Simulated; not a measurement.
# CsRe3: what a guessed cell relaxes into

Aim: relax a trial structure of CsRe3 and see where it ends.

Method: DFT PBE, scalar-relativistic, plane waves, PAW.

## 1. The system as given

Symmetry: Fm-3m, No. 225, cubic system. The conventional cell has a = 7.593 Å, b = 7.593 Å, c = 7.593 Å, α = 90.00°, β = 90.00°, γ = 90.00°. Around Cs (site symmetry m-3m) lie 8 Re at 3.29 Å. Re (site symmetry -43m) is surrounded by 4 Cs at 3.29 Å and 4 Re at 3.29 Å. Re (site symmetry m-3m) is surrounded by 8 Re at 3.29 Å.

Coordinates:

```xyz
4
Lattice="0.0000 3.7966 3.7966 3.7966 0.0000 3.7966 3.7966 3.7966 0.0000" Properties=species:S:1:pos:R:3 pbc="T T T"
Cs    0.0000    0.0000    0.0000
Re    1.8983    1.8983    1.8983
Re    5.6949    5.6949    5.6949
Re    3.7966    3.7966    3.7966
```

A structure generator made this guess: species swapped into a database cell of YCd3 (Fm-3m, No. 225), with Cs on the Y sites and Re on the Cd sites. Its size is a rough estimate.

## 2. A first look at the guess

input.yaml

```yaml
crystal:
  lattice:
    - [0.0, 3.79658374, 3.79658374]
    - [3.79658374, 0.0, 3.79658374]
    - [3.79658374, 3.79658374, 0.0]
  atoms:
    - { symbol: Cs, position: [0.0, 0.0, 0.0] }
    - { symbol: Re, position: [0.25, 0.25, 0.25] }
    - { symbol: Re, position: [0.75, 0.75, 0.75] }
    - { symbol: Re, position: [0.5, 0.5, 0.5] }
basis:
  ecutwfc: 420
kpoints:
  mp_grid: { grid: [4, 4, 4] }
hamiltonian:
  xc: pbe
scf:
  occupations: { method: gaussian, width: 0.1 }
  lower_state_search: "off"
output:
  forces: true
  stress: true
  eigenvalues: true
```

Launch:

```sh
> dft run input.yaml --threads 1 --pin off --max-ram 2048MiB --backend cpu --events-out ev --progress --plain --runs-dir out
```

The program printed:

```text
[... 33 lines left out ...]
SCF 1 converged in 7 iterations: F = -38261.635920 eV  dr2 = 1.12e-9
SCF converged after 7 iterations
Free energy (F): -38261.635920 eV
Harris-Foulkes:  -38261.635920 eV  (|F-HF|=6.55e-11)
Internal energy: -38261.613061 eV  (E = F + TS)
E sigma→0 (E₀):  -38261.624490 eV
Entropy (-TS):   -0.022859 eV (-5.715 meV/atom)
Fermi energy:    11.399869 eV
--- Per-component energies (eV) ---
  E_band       = -742.300278
  E_kinetic    = 1719.987884
  E_local      = -4085.562053  (includes V_loc(G=0)·N_el)
  E_nonlocal   = 192.290234
  E_hartree    = 1445.139976
  E_xc         = -1362.334593
  E_vxc        = -1007.909872  (∫ρ·V_xc dr)
  E_paw        = -31045.603900  (= ΣΔE_a)
  E_vpaw       = -451.387071  (= ΣTr[D̂ρ^β])
  E_aug_tail   = -0.000248  (compensation charges beyond the density's cutoff)
  E_ewald      = -5125.530362
  E_smearing   = -0.022859  (= −TS)
  E_closure    = 0.000000  (closes the sum)
  Σ components = -38261.635920   (vs F -38261.635920, Δ=0.00e0)
--- Forces (eV/Å), atoms counted from 1 ---
  atom   1  Cs    -0.00000000     0.00000000     0.00000000
  atom   2  Re     0.00000000    -0.00000000    -0.00000000
  atom   3  Re     0.00000000    -0.00000000     0.00000000
  atom   4  Re     0.00000000    -0.00000000     0.00000000
  max |Σ_I F_I| component: 3.70e-17 eV/Å
--- Stress (GPa, compression-positive) ---
      -26.415880       0.000000      -0.000000
        0.000000     -26.415880       0.000000
        0.000000      -0.000000     -26.415880
  P = ⅓ Tr σ = -26.4159 GPa (-264.159 kbar)
--- Band table (eV; the first three rows and the last of 8) ---
  k-point 0: bands = ["-68.7781", "-68.6016", "-68.6009", "-30.5368", "-30.5368", "-30.5368", "-30.4178", "-30.4178", "-30.4178", "-30.3957", "-30.3957", "-30.3957", "-9.5476", "3.2214", "3.2214", "3.2214", "6.2431", "8.9686", "8.9686", "9.9894", "9.9894", "9.9894", "10.7201", "10.7201", "10.7201", "11.4383", "11.4383", "11.4383", "11.9808", "11.9808", "12.1382", "12.1382", "13.4997"]
  k-point 1: bands = ["-68.7781", "-68.6015", "-68.6010", "-30.5385", "-30.5385", "-30.5360", "-30.4148", "-30.4148", "-30.4113", "-30.4032", "-30.3969", "-30.3969", "-9.5355", "2.9552", "3.2111", "3.2111", "7.1977", "9.3271", "9.3271", "9.3991", "9.8839", "9.8839", "10.1890", "10.5990", "10.5990", "11.2639", "11.2639", "11.6007", "11.9206", "11.9206", "12.2970", "12.2970", "12.7948"]
  k-point 2: bands = ["-68.7780", "-68.6013", "-68.6013", "-30.5402", "-30.5402", "-30.5345", "-30.4114", "-30.4114", "-30.4114", "-30.4050", "-30.3987", "-30.3987", "-9.5235", "2.7734", "3.2013", "3.2013", "8.6188", "8.7867", "9.6225", "9.6838", "9.6838", "10.0930", "10.0930", "10.5839", "10.5839", "10.5965", "10.5965", "10.8133", "11.8787", "11.8787", "12.4940", "12.4940", "12.9155"]
  k-point 7: bands = ["-68.7780", "-68.6013", "-68.6013", "-30.5445", "-30.5362", "-30.5362", "-30.4198", "-30.4031", "-30.4030", "-30.4030", "-30.4029", "-30.4029", "-9.5170", "2.9922", "2.9922", "3.1790", "8.1802", "8.9086", "8.9086", "9.9085", "9.9121", "10.1273", "10.1273", "10.7872", "10.7872", "10.9407", "11.0409", "11.1759", "11.9590", "11.9590", "12.5364", "12.7854", "12.8305"]
```

Wall time 1.6 s (1 thread of AMD EPYC 7R13 (Zen 3), shared host); peak memory 0.41 GiB.

The probe gives pressure -26.4 GPa, largest force 0.00 eV/Å, gap on this mesh none (metal). A guess like this is first relaxed loosely on the coarse mesh.

## 3. Coarse relaxation

input.yaml: that of step 2 with these lines changed.

```diff
@@ -23 +23,6 @@
   eigenvalues: true
+relax:
+  adjacent_minimum: "off"
+  f_tol: 0.04
+  max_steps: 70
+  cell: { stress_tol: 0.4 }
```

Launch:

```sh
> dft run input.yaml --threads 1 --pin off --max-ram 2048MiB --backend cpu --events-out ev --progress --plain --runs-dir out
```

The program printed:

```text
Warning: RAYON_NUM_THREADS=1 ignored (pool sized by the plan → 1); use --threads N
Engine: dft, x86_64-unknown-linux-gnu
Pseudopotentials: kind: paw
Pseudopotential: Cs, paw, valence charge 9, recommended cutoff 420 eV (normal), Cs.paw
Pseudopotential: Re, paw, valence charge 15, recommended cutoff 420 eV (normal), Re.paw
Functional definition: PBE
  parameter kappa = 0.804
  parameter beta = 0.06672455060314922
  exchange = pbe_x(kappa = kappa, mu = beta*pi^2/3)
  correlation = pbe_c(beta = beta)
Crystal: 4 atoms, lattice volume = 109.448 Å³
Basis set: ecut = 420 eV, 2109 PW (Γ), exchange–correlation on 72×72×72 points (8 copies of the dense FFT grid, shifted against one another)
Bands: 33, of which v1, the nominal top of the filled ones, is band 27 counted from 1 (26 counted from 0)
Symmetry: 48 space group operations
Space group: Fm-3m (ITA 225), of the structure as read, at distance tolerance 4.8e-5 Å
k-points: 8 of 64
Non-local potential: Cs, projectors of the file, l = 0: 3, l = 1: 2, l = 2: 2, l = 3: 2
Non-local potential: Re, projectors of the file, l = 0: 3, l = 1: 2, l = 2: 2, l = 3: 1
PAW form: soft (Blöchl's): semilocal exchange-correlation on the pseudo side does not see the compensation charge
PAW one-centre angular grid: Cs, 194 points (default); XC on 64 Gauss nodes
PAW one-centre angular grid: Re, 590 points (default); XC on 64 Gauss nodes
Initial density: superposition of atomic densities (neutral atoms: chi_scale 0, normalization atom), corrected by the library's trained network
Initial wavefunctions: pseudopotential atomic-orbital guess
Functional: x = pbe(κ = 0.804, μ = 0.2195149727645171), c = pbe(β = 0.06672455060314922)
SCF iter   1: F=—  HF=-38261.638897 eV  |F-HF|=—  |Δ(HF+E_count)|=         —  Δρ=7.44e-3  dr2=3.18e-2  ethr=1.77e-3  ⟨swp⟩=5.2  Hψ=955  notcnv=0
preconditioner: auto → Kerker (q_TF=auto, 2.425 Å⁻¹)  [metal: Δε(μ)=0.094 eV  Ē_g=3.728 eV  σ=0.100 eV  W_gap=0.48  n_scr=26 (ndim 8)  ℏωp=18.8 eV  f_vac=0.000  D(μ)=4.55/eV (n_scr^D=26)]
SCF iter   2: F=—  HF=-38261.636693 eV  |F-HF|=—  |Δ(HF+E_count)|=   2.20e-3  Δρ=4.08e-3  dr2=9.41e-3  ethr=5.88e-5  ⟨swp⟩=1.2  Hψ=330  notcnv=0
preconditioner: auto → Resta (q_TF=auto, 2.425 Å⁻¹)  ε∞=26.6  [insulator: Δε(μ)=0.098 eV  Ē_g=3.712 eV  σ=0.100 eV  W_gap=0.50  n_scr=26 (ndim 8)  ℏωp=18.8 eV  f_vac=0.000  D(μ)=4.57/eV (n_scr^D=50)  ε∞_Penn≈26.6]
SCF iter   3: F=—  HF=-38261.635926 eV  |F-HF|=—  |Δ(HF+E_count)|=   7.67e-4  Δρ=4.30e-4  dr2=1.93e-4  ethr=1.74e-5  ⟨swp⟩=2.0  Hψ=338  notcnv=0
SCF iter   4: F=—  HF=-38261.635926 eV  |F-HF|=—  |Δ(HF+E_count)|=   1.65e-7  Δρ=1.25e-4  dr2=3.72e-5  ethr=3.58e-7  ⟨swp⟩=2.4  Hψ=420  notcnv=0
SCF iter   5: F=—  HF=-38261.635920 eV  |F-HF|=—  |Δ(HF+E_count)|=   5.69e-6  Δρ=4.56e-5  dr2=2.19e-6  ethr=6.89e-8  ⟨swp⟩=2.0  Hψ=348  notcnv=0
SCF iter   6: F=—  HF=-38261.635920 eV  |F-HF|=—  |Δ(HF+E_count)|=   1.11e-7  Δρ=1.03e-5  dr2=1.15e-7  ethr=4.05e-9  ⟨swp⟩=2.4  Hψ=379  notcnv=0
SCF iter   7: F=-38261.635920 eV  HF=-38261.635920 eV  |F-HF|=6.55e-11  |Δ(HF+E_count)|=   4.95e-9  Δρ=1.01e-6  dr2=1.13e-9  ethr=1.85e-10  ⟨swp⟩=6.0  Hψ=857  notcnv=0
SCF 1 converged in 7 iterations: F = -38261.635920 eV  dr2 = 1.13e-9
relax step   1: F+E_penalty+E_count = -38261.63591986 eV  Δ(F+E_penalty+E_count) = +0.000e0 eV  max|allowed force component| = 2.776e-17 eV/Å  Δτ_max = 0.0000 Å  P = -26.416 GPa  Ω = 109.448 Å³  (7 SCF iters, dr2 threshold 1.00e-7 eV, accepted)
Crystal: 4 atoms, lattice volume = 94.209 Å³
Basis set: ecut = 420 eV, 1837 PW (Γ), exchange–correlation on 72×72×72 points (8 copies of the dense FFT grid, shifted against one another)
Initial density: handed on by an earlier stage of this run
Initial wavefunctions: those handed on with the density
iter 1 solved again at ethr=1.60e-4 eV; its pass at ethr=3.10e-3 eV (dr2=8.65e-2 eV) is discarded
SCF iter   1: F=—  HF=-38264.191633 eV  |F-HF|=—  |Δ(HF+E_count)|=         —  Δρ=8.67e-3  dr2=8.92e-2  ethr=1.60e-4  ⟨swp⟩=1.0  Hψ=1230  notcnv=0
preconditioner: auto → Kerker (q_TF=auto, 2.487 Å⁻¹)  [metal: Δε(μ)=0.050 eV  Ē_g=4.248 eV  σ=0.100 eV  W_gap=0.27  n_scr=26 (ndim 8)  ℏωp=20.2 eV  f_vac=0.000  D(μ)=3.07/eV (n_scr^D=14)]
SCF iter   2: F=—  HF=-38264.171548 eV  |F-HF|=—  |Δ(HF+E_count)|=   2.01e-2  Δρ=4.75e-3  dr2=2.89e-2  ethr=1.60e-4  ⟨swp⟩=2.1  Hψ=372  notcnv=0
SCF iter   3: F=—  HF=-38264.162739 eV  |F-HF|=—  |Δ(HF+E_count)|=   8.81e-3  Δρ=9.87e-4  dr2=1.86e-3  ethr=5.35e-5  ⟨swp⟩=2.1  Hψ=383  notcnv=0
SCF iter   4: F=—  HF=-38264.162142 eV  |F-HF|=—  |Δ(HF+E_count)|=   5.97e-4  Δρ=2.31e-4  dr2=5.91e-5  ethr=3.45e-6  ⟨swp⟩=2.0  Hψ=380  notcnv=0
SCF iter   5: F=—  HF=-38264.162146 eV  |F-HF|=—  |Δ(HF+E_count)|=   4.59e-6  Δρ=5.49e-5  dr2=3.69e-6  ethr=1.10e-7  ⟨swp⟩=2.0  Hψ=385  notcnv=0
SCF iter   6: F=-38264.162146 eV  HF=-38264.162146 eV  |F-HF|=2.54e-9  |Δ(HF+E_count)|=   4.23e-7  Δρ=9.84e-6  dr2=8.11e-8  ethr=7.41e-10  ⟨swp⟩=5.2  Hψ=1015  notcnv=0
SCF 2 converged in 6 iterations: F = -38264.162146 eV  dr2 = 8.11e-8
relax step   2: F+E_penalty+E_count = -38264.16214582 eV  Δ(F+E_penalty+E_count) = -2.526e0 eV  max|allowed force component| = 6.014e-17 eV/Å  Δτ_max = 0.0000 Å  P = -25.743 GPa  Ω = 94.209 Å³  energy of the carried Pulay correction = +5.038e-3 eV  (6 SCF iters, dr2 threshold 4.00e-7 eV, accepted)
Crystal: 4 atoms, lattice volume = 80.455 Å³
Basis set: ecut = 420 eV, 1591 PW (Γ), exchange–correlation on 72×72×72 points (8 copies of the dense FFT grid, shifted against one another)
iter 1 solved again at ethr=1.73e-4 eV; its pass at ethr=3.10e-3 eV (dr2=9.35e-2 eV) is discarded
SCF iter   1: F=—  HF=-38266.129503 eV  |F-HF|=—  |Δ(HF+E_count)|=         —  Δρ=8.97e-3  dr2=9.35e-2  ethr=1.73e-4  ⟨swp⟩=1.0  Hψ=1264  notcnv=0
preconditioner: auto → Kerker (q_TF=auto, 2.553 Å⁻¹)  [metal: Δε(μ)=0.080 eV  Ē_g=6.130 eV  σ=0.100 eV  W_gap=0.40  n_scr=14 (ndim 8)  ℏωp=22.7 eV  f_vac=0.000  D(μ)=3.45/eV (n_scr^D=26)]
SCF iter   2: F=—  HF=-38266.110266 eV  |F-HF|=—  |Δ(HF+E_count)|=   1.92e-2  Δρ=5.54e-3  dr2=4.09e-2  ethr=1.73e-4  ⟨swp⟩=1.1  Hψ=266  notcnv=0
SCF iter   3: F=—  HF=-38266.095539 eV  |F-HF|=—  |Δ(HF+E_count)|=   1.47e-2  Δρ=9.64e-4  dr2=1.21e-3  ethr=7.58e-5  ⟨swp⟩=2.1  Hψ=390  notcnv=0
SCF iter   4: F=—  HF=-38266.095210 eV  |F-HF|=—  |Δ(HF+E_count)|=   3.29e-4  Δρ=2.39e-4  dr2=3.89e-5  ethr=2.23e-6  ⟨swp⟩=2.0  Hψ=385  notcnv=0
SCF iter   5: F=—  HF=-38266.095202 eV  |F-HF|=—  |Δ(HF+E_count)|=   7.44e-6  Δρ=6.77e-5  dr2=3.78e-6  ethr=7.19e-8  ⟨swp⟩=2.0  Hψ=458  notcnv=0
SCF iter   6: F=-38266.095201 eV  HF=-38266.095201 eV  |F-HF|=4.54e-8  |Δ(HF+E_count)|=   7.43e-7  Δρ=1.34e-5  dr2=1.28e-7  ethr=7.41e-10  ⟨swp⟩=5.8  Hψ=1088  notcnv=0
SCF 3 converged in 6 iterations: F = -38266.095201 eV  dr2 = 1.28e-7
relax step   3: F+E_penalty+E_count = -38266.09520128 eV  Δ(F+E_penalty+E_count) = -1.933e0 eV  max|allowed force component| = 1.897e-16 eV/Å  Δτ_max = 0.0000 Å  P = -17.154 GPa  Ω = 80.455 Å³  energy of the carried Pulay correction = +1.028e-2 eV  (6 SCF iters, dr2 threshold 4.00e-7 eV, accepted)
[... 12 lines left out ...]
relax step   4: F+E_penalty+E_count = -38266.61865393 eV  Δ(F+E_penalty+E_count) = -5.235e-1 eV  max|allowed force component| = 1.388e-16 eV/Å  Δτ_max = 0.0000 Å  P = +8.121 GPa  Ω = 68.108 Å³  energy of the carried Pulay correction = +1.568e-2 eV  (6 SCF iters, dr2 threshold 4.00e-7 eV, accepted)
[... 12 lines left out ...]
relax step   5: F+E_penalty+E_count = -38266.68374912 eV  Δ(F+E_penalty+E_count) = -6.510e-2 eV  max|allowed force component| = 9.252e-17 eV/Å  Δτ_max = 0.0000 Å  P = -0.389 GPa  Ω = 70.995 Å³  energy of the carried Pulay correction = +1.436e-2 eV  (6 SCF iters, dr2 threshold 4.00e-7 eV, accepted)
[... 12 lines left out ...]
relax step   6: F+E_penalty+E_count = -38266.67507038 eV  Δ(F+E_penalty+E_count) = +8.679e-3 eV  max|allowed force component| = 3.053e-16 eV/Å  Δτ_max = 0.0000 Å  P = -0.444 GPa  Ω = 70.995 Å³  stress off target by 4.44e-1 GPa  SCF on the basis re-selected at this cell (its energy is not comparable with the rows above)  (6 SCF iters)
[... 14 lines left out ...]
relax step   7: F+E_penalty+E_count = -38266.67540270 eV  Δ(F+E_penalty+E_count) = -3.323e-4 eV  max|allowed force component| = 8.558e-17 eV/Å  Δτ_max = 0.0000 Å  P = -0.011 GPa  Ω = 70.829 Å³  energy of the carried Pulay correction = +9.659e-5 eV  (6 SCF iters, dr2 threshold 4.00e-7 eV, accepted)
iter 1 solved again at ethr=3.00e-8 eV; its pass at ethr=3.10e-3 eV (dr2=1.62e-5 eV) is discarded
SCF iter   1: F=—  HF=-38266.675283 eV  |F-HF|=—  |Δ(HF+E_count)|=         —  Δρ=9.17e-6  dr2=8.95e-9  ethr=3.00e-8  ⟨swp⟩=3.2  Hψ=1669  notcnv=0
preconditioner: auto → none  [insulator: Δε(μ)=0.167 eV  Ē_g=6.864 eV  σ=0.100 eV  W_gap=0.76  n_scr=14 (ndim 8)  ℏωp=24.2 eV  f_vac=0.000  D(μ)=1.69/eV (n_scr^D=14)  ε∞_Penn≈13.4]
SCF iter   2: F=—  HF=-38266.675298 eV  |F-HF|=—  |Δ(HF+E_count)|=   1.50e-5  Δρ=4.22e-6  dr2=1.64e-9  ethr=1.66e-11  ⟨swp⟩=2.1  Hψ=481  notcnv=0
iter 3 did not close the SCF: its close was put off for the readings that it lacked (scf_convergence_deferred on its scf_iter line)
SCF iter   3: F=-38266.675298 eV  HF=-38266.675298 eV  |F-HF|=5.82e-11  |Δ(HF+E_count)|=  5.97e-10  Δρ=5.37e-7  dr2=9.79e-11  ethr=3.04e-12  ⟨swp⟩=2.0  Hψ=479  notcnv=0
iter 4 did not close the SCF: its close was put off for the readings that it lacked (scf_convergence_deferred on its scf_iter line)
SCF iter   4: F=-38266.675298 eV  HF=-38266.675298 eV  |F-HF|=1.46e-11  |Δ(HF+E_count)|=  2.18e-11  Δρ=1.48e-7  dr2=2.72e-12  ethr=1.00e-12  ⟨swp⟩=1.0  Hψ=264  notcnv=0
iter 5 did not close the SCF: its close was put off for the readings that it lacked (scf_convergence_deferred on its scf_iter line)
SCF iter   5: F=-38266.675298 eV  HF=-38266.675298 eV  |F-HF|=7.28e-12  |Δ(HF+E_count)|=  1.46e-11  Δρ=2.30e-8  dr2=2.09e-13  ethr=1.00e-12  ⟨swp⟩=1.0  Hψ=264  notcnv=0
iter 6 did not close the SCF: its close was put off for the readings that it lacked (scf_convergence_deferred on its scf_iter line)
SCF iter   6: F=-38266.675298 eV  HF=-38266.675298 eV  |F-HF|=0.00e0  |Δ(HF+E_count)|=  1.46e-11  Δρ=7.33e-9  dr2=2.99e-14  ethr=1.00e-12  ⟨swp⟩=1.0  Hψ=264  notcnv=0
SCF iter   7: F=-38266.675298 eV  HF=-38266.675298 eV  |F-HF|=7.28e-12  |Δ(HF+E_count)|=  1.46e-11  Δρ=5.05e-10  dr2=5.70e-17  ethr=1.00e-12  ⟨swp⟩=1.0  Hψ=560  notcnv=0
SCF 8 converged in 7 iterations: F = -38266.675298 eV  dr2 = 5.70e-17
relax step   8: F+E_penalty+E_count = -38266.67529782 eV  Δ(F+E_penalty+E_count) = +1.049e-4 eV  max|allowed force component| = 6.939e-17 eV/Å  Δτ_max = 0.0000 Å  P = -0.010 GPa  Ω = 70.829 Å³  stress off target by 9.71e-3 GPa  SCF on the basis re-selected at this cell (its energy is not comparable with the rows above)  (7 SCF iters)
basis re-selected at this cell: Δ(F+E_penalty+E_count) = +1.049e-4 eV, ΔP = +0.001 GPa vs the last step (what re-selecting the basis moved, of the pressure what is left beyond the Pulay correction that the steps carried, after the strain that the cell walked since its last selection, with what the two solves' SCF thresholds leave and, on support functions, any second-order correction that the steps lacked; it is no measure of the basis error at this ecutwfc). This SCF's stress stands 9.71e-3 GPa from its target on what of the cell is left free (relax.cell.stress_tol is 4.00e-1 GPa) and its largest allowed force component is 6.94e-17 eV/Å (relax.f_tol is 4.00e-2 eV/Å): within both
SCF converged after 7 iterations
Free energy (F): -38266.675298 eV
Harris-Foulkes:  -38266.675298 eV  (|F-HF|=7.28e-12)
Internal energy: -38266.666869 eV  (E = F + TS)
E sigma→0 (E₀):  -38266.671083 eV
Entropy (-TS):   -0.008429 eV (-2.107 meV/atom)
Fermi energy:    20.150471 eV
--- Per-component energies (eV) ---
  E_band       = -312.984560
  E_kinetic    = 1763.256451
  E_local      = -2947.895959  (includes V_loc(G=0)·N_el)
  E_nonlocal   = 185.874321
  E_hartree    = 1087.107936
  E_xc         = -1383.659507
  E_vxc        = -1036.439333  (∫ρ·V_xc dr)
  E_paw        = -31045.663629  (= ΣΔE_a)
  E_vpaw       = -451.995690  (= ΣTr[D̂ρ^β])
  E_aug_tail   = -0.000222  (compensation charges beyond the density's cutoff)
  E_ewald      = -5925.686258
  E_smearing   = -0.008429  (= −TS)
  E_closure    = 0.000000  (closes the sum)
  Σ components = -38266.675298   (vs F -38266.675298, Δ=0.00e0)
--- Forces (eV/Å), atoms counted from 1 ---
  atom   1  Cs    -0.00000000    -0.00000000    -0.00000000
  atom   2  Re    -0.00000000     0.00000000     0.00000000
  atom   3  Re    -0.00000000     0.00000000     0.00000000
  atom   4  Re     0.00000000    -0.00000000     0.00000000
  max |Σ_I F_I| component: 1.67e-16 eV/Å
--- Stress (GPa, compression-positive) ---
       -0.009706      -0.000000      -0.000000
       -0.000000      -0.009706      -0.000000
       -0.000000      -0.000000      -0.009706
  P = ⅓ Tr σ = -0.0097 GPa (-0.097 kbar)
--- Band table (eV; the first three rows and the last of 8) ---
  k-point 0: bands = ["-60.0649", "-60.0482", "-59.8861", "-22.0188", "-22.0188", "-22.0188", "-21.9977", "-21.9977", "-21.9977", "-21.6455", "-21.6455", "-21.6455", "-2.1662", "10.0877", "10.0877", "10.0877", "13.6773", "15.1254", "15.1254", "17.4085", "17.4085", "17.4085", "19.5668", "19.5668", "19.5668", "19.6823", "19.6823", "19.6823", "21.1801", "21.1801", "21.5045", "21.5045", "24.1160"]
  k-point 1: bands = ["-60.0609", "-60.0496", "-59.8886", "-22.0623", "-22.0575", "-22.0575", "-21.9687", "-21.9687", "-21.9361", "-21.6683", "-21.6357", "-21.6357", "-2.0753", "9.4889", "10.0710", "10.0710", "15.3370", "15.8470", "15.8470", "16.4702", "17.1754", "17.1754", "18.3110", "18.6416", "18.6416", "19.8941", "19.8941", "20.9509", "21.0160", "21.0160", "21.8927", "21.8927", "22.2532"]
  k-point 2: bands = ["-60.0548", "-60.0530", "-59.8913", "-22.0789", "-22.0789", "-22.0428", "-21.9572", "-21.9572", "-21.9569", "-21.6719", "-21.6259", "-21.6259", "-1.9863", "9.1514", "10.0659", "10.0659", "16.1723", "16.6317", "16.7222", "16.7222", "17.2703", "17.2703", "17.9819", "18.1159", "18.1159", "18.9699", "18.9699", "19.2175", "20.9416", "20.9416", "22.5137", "22.5137", "23.3584"]
  k-point 7: bands = ["-60.0530", "-60.0530", "-59.8932", "-22.1564", "-22.0506", "-22.0506", "-22.0153", "-21.8979", "-21.8975", "-21.6583", "-21.6583", "-21.6126", "-1.9510", "9.6703", "9.6703", "10.1818", "14.8907", "16.0112", "16.0112", "17.1804", "17.4443", "17.5821", "17.5821", "18.7845", "19.0959", "19.0959", "19.4662", "19.5012", "21.1701", "21.1701", "22.1840", "22.1864", "23.2859"]
--- Relaxed structure (6 steps of the walk, 6 accepted, 2 SCFs on fresh bases) ---
  F+E_penalty+E_count = -38266.67529782 eV   max|allowed force component| = 6.939e-17 eV/Å   (the final SCF, on the basis selected at the relaxed cell)
  cell:  # Å, volume = 70.8287 Å³
    - [-9.581688750609163e-34, 3.2839243223667944, 3.283924322366795]
    - [3.2839243223667944, -2.682036558908906e-33, 3.283924322366795]
    - [3.2839243223667944, 3.2839243223667944, -1.781986945723212e-33]
  atoms:
    - { symbol: Cs, position: [-3.78478230127268e-35, 6.32118091154966e-35, -8.586766128541872e-37] }
    - { symbol: Re, position: [0.24999999999999997, 0.24999999999999997, 0.25] }
    - { symbol: Re, position: [0.7499999999999999, 0.7499999999999999, 0.7500000000000001] }
    - { symbol: Re, position: [0.49999999999999994, 0.49999999999999994, 0.5] }
```

Wall time 11 s (1 thread of AMD EPYC 7R13 (Zen 3), shared host); peak memory 0.43 GiB.

Relaxation path:

| step | energy from step 1 (eV/cell) | largest force component (eV/Å) | pressure (GPa) | volume (Å³) |
| --- | --- | --- | --- | --- |
| 1 | 0.0000 | 0.0000 | -26.42 | 109.45 |
| 2 | -2.5262 | 0.0000 | -25.74 | 94.21 |
| 3 | -4.4593 | 0.0000 | -17.15 | 80.45 |
| 4 | -4.9827 | 0.0000 | 8.12 | 68.11 |
| 5 | -5.0478 | 0.0000 | -0.39 | 70.99 |
| 6 | -5.0391 | 0.0000 | -0.44 | 70.99 |
| 7 | -5.0395 | 0.0000 | -0.01 | 70.83 |
| 8 | -5.0394 | 0.0000 | -0.01 | 70.83 |

Step 1 is the start. Steps 6, 8 each repeat the geometry before them on a plane-wave basis chosen anew, so the energy can jump there without any move.

Lengths and angles in the start's conventional setting:

|  | before | after | change |
| --- | --- | --- | --- |
| a (Å) | 7.593 | 6.568 | -13.5 % |
| b (Å) | 7.593 | 6.568 | -13.5 % |
| c (Å) | 7.593 | 6.568 | -13.5 % |
| volume (Å³/atom) | 27.36 | 17.71 | -35.3 % |
| shortest distance (Å) | 3.288 | 2.844 | -13.5 % |
| space group (0.01 Å) | Fm-3m | Fm-3m | same |

Forces and stress were held to the start's 48 operations: a distortion of lower symmetry was not tested.

[end of part 1 of 2]
